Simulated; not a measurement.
# LiBr: the cost of one run

Method: DFT PBE, scalar-relativistic, plane waves, PAW.

1 further run of the same task is left out (it didn't finish).

**1. Starting point**

It takes space group Fm-3m (No. 225, cubic). Conventional cell: a = 5.512 Å, b = 5.512 Å, c = 5.512 Å, α = 90.00°, β = 90.00°, γ = 90.00°. Around Li (site symmetry m-3m) lie 6 Br at 2.76 Å. Br (site symmetry m-3m) is surrounded by 6 Li at 2.76 Å.

As a file:

```xyz
8
Lattice="7.7945 0.0000 0.0000 0.0000 3.8975 0.0000 0.0000 0.0000 5.5119" Properties=species:S:1:pos:R:3 pbc="T T T"
Li    0.9744    2.9231    1.3785
Li    6.8201    0.9744    4.1333
Li    4.8717    2.9231    1.3774
Li    2.9229    0.9744    4.1345
Br    0.9742    2.9231    4.1340
Br    6.8203    0.9744    1.3778
Br    4.8715    2.9231    4.1338
Br    2.9231    0.9744    1.3781
```

The cell was relaxed beforehand at this level, from a generated guess; it is a trial structure. At a tolerance of 0.02 Å it has space group Fm-3m (No. 225); it has 20.93 Å³/atom, an uncorrected energy of -1.55 eV/atom over the elements.

**2. Electronic structure at the relaxed geometry**

The input, input.yaml:

```yaml
crystal:
  lattice:
    - [7.7945480105, 0.0, 0.0]
    - [0.0, 3.8974997607, 0.0]
    - [0.0, 0.0, 5.5118532074]
  atoms:
    - { symbol: Li, position: [0.1250106414, 0.75, 0.2501021632] }
    - { symbol: Li, position: [0.8749893586, 0.25, 0.7498978368] }
    - { symbol: Li, position: [0.6250106414, 0.75, 0.2498978368] }
    - { symbol: Li, position: [0.3749893586, 0.25, 0.7501021632] }
    - { symbol: Br, position: [0.1249864835, 0.75, 0.7500234614] }
    - { symbol: Br, position: [0.8750135165, 0.25, 0.2499765386] }
    - { symbol: Br, position: [0.6249864835, 0.75, 0.7499765386] }
    - { symbol: Br, position: [0.3750135165, 0.25, 0.2500234614] }
basis:
  ecutwfc: 420
kpoints:
  mp_grid: { grid: [4, 6, 4] }
  band_path:
    path:
      - [[0.0, 0.0, 0.0], [0.5, 0.0, 0.0], [0.5, 0.5, 0.0], [0.0, 0.5, 0.0], [0.0, 0.0, 0.0], [0.0, 0.0, 0.5], [0.5, 0.0, 0.5], [0.5, 0.5, 0.5], [0.0, 0.5, 0.5], [0.0, 0.0, 0.5]]
      - [[0.5, 0.0, 0.0], [0.5, 0.0, 0.5]]
      - [[0.0, 0.5, 0.0], [0.0, 0.5, 0.5]]
      - [[0.5, 0.5, 0.0], [0.5, 0.5, 0.5]]
    npoints: 14
hamiltonian:
  xc: pbe
scf:
  occupations: { method: gaussian, width: 0.02 }
  n_extra_bands: 20
output:
  forces: true
  stress: true
  eigenvalues: true
  populations: true
  dos: { projected: true, de: 0.02, nscf_kmesh: { grid: [6, 9, 6] } }
  bader: true
  write_density: true
  write_potential: true
  elf: true
  volumetric_format: npy
```

On the command line:

```console
dft run input.yaml --threads 1 --pin off --max-ram 2560MiB --backend cpu --events-out ev --progress --plain --runs-dir out
```

Q: Estimate wall time and peak memory on 1 thread of Arm Neoverse V1, shared host.

About 1.7 min, with a peak of 0.77 GiB.
